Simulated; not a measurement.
# HfTi2O6: a closer look at a trial structure

The task, for HfTi2O6: locate the band edges and the effective masses and repeat the electronic structure at other levels of theory.

Method: DFT PBE, scalar-relativistic, plane waves, PAW, unless a step names another level.

1 further run of the same task is left out (set aside as unsound or not needed). Runs told in other sessions of the task aren't counted.

## (1) Starting point

It takes space group C2 (No. 5, monoclinic). Conventional cell: a = 10.354 Å, b = 5.810 Å, c = 6.476 Å, α = 90.00°, β = 90.09°, γ = 90.00°. Around Hf (site symmetry 2) lie 4 O at 1.95 Å. Ti (site symmetry 1) is surrounded by 4 O at 1.82 Å. O (site symmetry 1) has 1 Ti at 1.82 Å and 1 Hf at 1.95 Å in its first shell of neighbours. O (site symmetry 1) has 2 Ti at 1.82 Å in its first shell of neighbours.

As a file:

```cif
data_structure
_symmetry_space_group_name_H-M 'C2'
_symmetry_Int_Tables_number 5
_cell_length_a 10.3537
_cell_length_b 5.8099
_cell_length_c 6.4762
_cell_angle_alpha 90.000
_cell_angle_beta 90.093
_cell_angle_gamma 90.000
_cell_volume 389.57
loop_
_atom_site_label
_atom_site_type_symbol
_atom_site_symmetry_multiplicity
_atom_site_Wyckoff_symbol
_atom_site_fract_x
_atom_site_fract_y
_atom_site_fract_z
_atom_site_occupancy
Hf1 Hf 2 a 0.00000 0.50133 0.00000 1
Ti1 Ti 4 c 0.74997 0.74940 0.33762 1
O1 O 4 c 0.61113 0.81168 0.17511 1
O2 O 4 c 0.78152 0.99754 0.50234 1
O3 O 4 c 0.61122 0.19071 0.82531 1
```

It is the end of an earlier relaxation with the same method, from a generated guess; it needn't be the stable form of this composition. At a tolerance of 0.02 Å it has space group C2 (No. 5); it has 21.64 Å³/atom, an uncorrected energy of -3.08 eV/atom over the elements and, on its mesh, gap 3.71 eV.

## (2) Seeking the band edges over the whole zone

Contents of input.yaml:

```yaml
crystal:
  lattice:
    - [5.1767613615, -2.9049504387, 0.0333873398]
    - [5.1767613615, 2.9049504387, 0.0333873398]
    - [-0.0522312315, 0.0, 6.4759823413]
  atoms:
    - { symbol: Hf, position: [0.4986666111, 0.5013333889, 0.0] }
    - { symbol: Ti, position: [0.0005688423, 0.4993681768, 0.3376237048] }
    - { symbol: Ti, position: [0.5006318232, 0.9994311577, 0.6623762952] }
    - { symbol: O, position: [0.7994466881, 0.4228164424, 0.1751063606] }
    - { symbol: O, position: [0.7839799681, 0.7790554435, 0.5023426904] }
    - { symbol: O, position: [0.420504726, 0.801926773, 0.8253064667] }
    - { symbol: O, position: [0.5771835576, 0.2005533119, 0.8248936394] }
    - { symbol: O, position: [0.2209445565, 0.2160200319, 0.4976573096] }
    - { symbol: O, position: [0.198073227, 0.579495274, 0.1746935333] }
basis:
  ecutwfc: 420
kpoints:
  mp_grid: { grid: [6, 6, 4] }
  band_path: { path: [VBM, CBM], npoints: 2 }
hamiltonian:
  xc: pbe
scf:
  occupations: { method: gaussian, width: 0.02 }
output:
  forces: false
  stress: false
  eigenvalues: true
checkpoint:
  read: start.run
  write: ck
  compress: false
  write_wavefunctions: false
  write_every: 100000
```

Launch:

```console
> dft run input.yaml --threads 4 --pin off --max-ram 8192MiB --backend cpu --events-out ev --progress --plain --runs-dir out
```

Standard output, cut to the lines that bear on the results:

```text
Warning: checkpoint.read: basis.xc_grid differs: saved 2, current 1 (points along each axis for each point of the dense box; where the key is left out runs that use forces, runs that use the stress, dielectric runs by a finite field, finite-displacement phonons, runs of [...]
Warning: RAYON_NUM_THREADS=4 ignored (pool sized by the plan → 4); use --threads N
[...]
Pseudopotentials: kind: paw
Pseudopotential: Hf, paw, valence charge 26, recommended cutoff 420 eV (normal), Hf.paw
Pseudopotential: Ti, paw, valence charge 12, recommended cutoff 420 eV (normal), Ti.paw
Pseudopotential: O, paw, valence charge 6, recommended cutoff 420 eV (normal), O.paw
Functional definition: PBE
[...]
Crystal: 9 atoms, lattice volume = 194.785 Å³
Basis set: ecut = 420 eV, 3805 PW (Γ)
Bands: 52, of which v1, the nominal top of the filled ones, is band 43 counted from 1 (42 counted from 0)
Symmetry: 2 space group operations
Space group: C2 (ITA 5), of the structure as read, at distance tolerance 5.8e-5 Å
k-points: 47 of 144 (time reversal used)
[...]
SCF iter   1: F=—  HF=-24138.236202 eV  |F-HF|=—  |Δ(HF+E_count)|=         —  Δρ=2.89e-6  dr2=2.16e-8  ethr=8.14e-8  ⟨swp⟩=3.5  Hψ=15622  notcnv=0
[...]
SCF iter   2: F=-24138.236202 eV  HF=-24138.236202 eV  |F-HF|=5.00e-9  |Δ(HF+E_count)|=   4.75e-8  Δρ=2.26e-6  dr2=1.15e-8  ethr=2.51e-11  ⟨swp⟩=5.7  Hψ=7603  notcnv=0
[...]
NSCF: frozen V_eff on 68 k-points
NSCF: frozen V_eff on 68 k-points
NSCF: frozen V_eff on 68 k-points
NSCF: frozen V_eff on 68 k-points
NSCF: frozen V_eff on 68 k-points
NSCF: frozen V_eff on 16 k-points
NSCF: frozen V_eff on 36 k-points
NSCF: frozen V_eff on 25 k-points
NSCF: frozen V_eff on 10 k-points
NSCF: frozen V_eff on 3 k-points
SCF converged after 2 iterations
Free energy (F): -24138.236202 eV
[...]
E sigma→0 (E₀):  -24138.236202 eV
Fermi energy:    3.296363 eV
[...]
--- Band table (eV; the first three rows and the last of 47) ---
[...]
```

It took 70 s on 4 threads of Intel Xeon at 2.50GHz (Skylake/Cascade Lake), shared host; peak memory 0.79 GiB.

start.run is the saved state of the run that this one goes on from.

## (3) Levels beside the edges

input.yaml, as its differences from that of step 2:

```diff
@@ -19,3 +19,2 @@
   mp_grid: { grid: [6, 6, 4] }
-  band_path: { path: [VBM, CBM], npoints: 2 }
 hamiltonian:
@@ -28,2 +27,35 @@
   eigenvalues: true
+  eigenstates:
+    kpoints:
+      - [0.0, 0.0, 0.5]
+      - [0.016478143, 0.016478143, 0.499833743]
+      - [-0.016478143, -0.016478143, 0.500166257]
+      - [-0.009246744, 0.009246744, 0.5]
+      - [0.009246744, -0.009246744, 0.5]
+      - [0.000106275, 0.000106275, 0.520613692]
+      - [-0.000106275, -0.000106275, 0.479386308]
+      - [0.005113371, 0.018190242, 0.499882438]
+      - [-0.005113371, -0.018190242, 0.500117562]
+      - [0.011726955, 0.011726955, 0.51445852]
+      - [-0.011726955, -0.011726955, 0.48554148]
+      - [-0.006463288, 0.006613584, 0.514576081]
+      - [0.006463288, -0.006613584, 0.485423919]
+      - [0.004236408, 0.014913629, 0.511805332]
+      - [-0.004236408, -0.014913629, 0.488194668]
+      - [0.0, 0.0, 0.0]
+      - [0.016478143, 0.016478143, -0.000166257]
+      - [-0.016478143, -0.016478143, 0.000166257]
+      - [-0.009246744, 0.009246744, 0.0]
+      - [0.009246744, -0.009246744, 0.0]
+      - [0.000106275, 0.000106275, 0.020613692]
+      - [-0.000106275, -0.000106275, -0.020613692]
+      - [0.005113371, 0.018190242, -0.000117562]
+      - [-0.005113371, -0.018190242, 0.000117562]
+      - [0.011726955, 0.011726955, 0.01445852]
+      - [-0.011726955, -0.011726955, -0.01445852]
+      - [-0.006463288, 0.006613584, 0.014576081]
+      - [0.006463288, -0.006613584, -0.014576081]
+      - [0.004236408, 0.014913629, 0.011805332]
+      - [-0.004236408, -0.014913629, -0.011805332]
+    e_range: [-5.212978, 5.212978]
 checkpoint:
```

Launch:

```console
> dft run input.yaml --threads 4 --pin off --max-ram 8192MiB --backend cpu --events-out ev --progress --plain --runs-dir out
```

Standard output:

```text
[... 32 lines left out ...]
SCF 1 converged in 2 iterations: F = -24138.236202 eV  dr2 = 1.15e-8
NSCF: frozen V_eff on 30 k-points
SCF converged after 2 iterations
Free energy (F): -24138.236202 eV
Harris-Foulkes:  -24138.236202 eV  (|F-HF|=5.00e-9)
Internal energy: -24138.236202 eV  (E = F + TS)
E sigma→0 (E₀):  -24138.236202 eV
Fermi energy:    3.296363 eV
--- Per-component energies (eV) ---
  E_band       = -1146.769520
  E_kinetic    = 2013.822960
  E_local      = -15351.642069  (includes V_loc(G=0)·N_el)
  E_nonlocal   = -947.504710
  E_hartree    = 6669.348528
  E_xc         = -935.932728
  E_vxc        = -1071.858584  (∫ρ·V_xc dr)
  E_paw        = -9968.394743  (= ΣΔE_a)
  E_vpaw       = 871.695892  (= ΣTr[D̂ρ^β])
  E_aug_tail   = 0.014878  (compensation charges beyond the density's cutoff)
  E_ewald      = -5617.948319
  E_smearing   = -0.000000  (= −TS)
  E_closure    = -0.000000  (closes the sum)
  Σ components = -24138.236202   (vs F -24138.236202, Δ=0.00e0)
--- Band table (eV; the first three rows and the last of 47) ---
  k-point 0: bands = ["-58.1842", "-53.8291", "-53.8244", "-30.2582", "-30.2236", "-30.2004", "-30.1933", "-30.1682", "-30.1435", "-27.1132", "-27.1031", "-27.0988", "-14.6086", "-14.0899", "-14.0137", "-13.9076", "-13.8937", "-13.8402", "-8.0517", "-8.0477", "-8.0466", "-8.0392", "-8.0327", "-8.0292", "-8.0288", "-1.4365", "-1.4244", "-1.3935", "-1.3684", "-1.2488", "-0.9692", "-0.9180", "-0.7655", "-0.7362", "0.2101", "0.2152", "0.4989", "0.5061", "0.5605", "0.7026", "1.1475", "1.1610", "1.2831", "5.1529", "5.7109", "6.0716", "6.3339", "6.3554", "6.4524", "6.7268", "7.0243", "7.2143"]
  k-point 1: bands = ["-58.1842", "-53.8291", "-53.8244", "-30.2582", "-30.2238", "-30.2001", "-30.1936", "-30.1680", "-30.1436", "-27.1132", "-27.1032", "-27.0988", "-14.5632", "-14.2320", "-13.9167", "-13.9096", "-13.8910", "-13.8408", "-8.0517", "-8.0477", "-8.0466", "-8.0392", "-8.0328", "-8.0293", "-8.0288", "-1.4830", "-1.3965", "-1.3718", "-1.3369", "-1.2704", "-1.0531", "-0.9005", "-0.8082", "-0.4495", "0.0348", "0.0382", "0.3665", "0.3701", "0.4889", "1.0421", "1.1585", "1.3209", "1.3623", "5.2605", "5.4550", "6.1644", "6.2070", "6.2248", "6.5911", "6.7555", "6.8642", "7.7272"]
  k-point 2: bands = ["-58.1842", "-53.8291", "-53.8244", "-30.2581", "-30.2240", "-30.1998", "-30.1939", "-30.1678", "-30.1436", "-27.1132", "-27.1032", "-27.0988", "-14.4780", "-14.3633", "-13.9111", "-13.8887", "-13.8703", "-13.8416", "-8.0517", "-8.0477", "-8.0466", "-8.0392", "-8.0328", "-8.0293", "-8.0288", "-1.5111", "-1.3681", "-1.3650", "-1.3005", "-1.2472", "-1.1932", "-0.9186", "-0.5322", "-0.4722", "-0.0484", "-0.0455", "0.0651", "0.4488", "0.4496", "1.0073", "1.3895", "1.4093", "1.4399", "5.2747", "5.3913", "6.0810", "6.1095", "6.1307", "6.3786", "6.9856", "7.5082", "8.0109"]
  k-point 46: bands = ["-58.1842", "-53.8291", "-53.8244", "-30.2582", "-30.2239", "-30.2004", "-30.1926", "-30.1687", "-30.1435", "-27.1143", "-27.1013", "-27.1004", "-14.3676", "-14.3271", "-14.0002", "-13.9111", "-13.8942", "-13.8601", "-8.0512", "-8.0481", "-8.0471", "-8.0404", "-8.0303", "-8.0278", "-8.0274", "-1.4930", "-1.3654", "-1.2934", "-1.2544", "-1.1967", "-1.1512", "-0.5480", "-0.5142", "-0.3201", "-0.2839", "-0.0216", "0.0310", "0.2163", "0.5763", "0.6047", "1.0054", "1.1591", "1.2439", "5.4561", "5.7497", "6.3853", "6.4145", "6.5772", "6.8828", "6.9655", "7.8336", "7.9435"]
```

Run time: 22 s. Hardware: 4 threads of Intel Xeon at 2.50GHz (Skylake/Cascade Lake), shared host; peak memory 0.73 GiB.

The search puts the valence top at k = (0.000, 0.000, 0.500) and the conduction bottom at (0.000, 0.000, 0.000), 3.71 eV apart.

Curvature masses (electron masses; step 0.02 1/Å; n/a where the band is flat or the point is no extremum):

| carrier | band | x | y | z | [110] | [101] | [011] | [111] |
| --- | --- | --- | --- | --- | --- | --- | --- | --- |
| hole | 43 | 2.32 | 1.19 | 2.35 | 1.54 | 2.75 | 1.54 | 1.82 |
| electron | 44 | 2.57 | 0.71 | 1.79 | 1.11 | 2.13 | 1.02 | 1.28 |

Spin-orbit coupling is left out. With atoms this heavy it can split or remix the bands at the edges, so these masses can change.

[end of part 1 of 2]
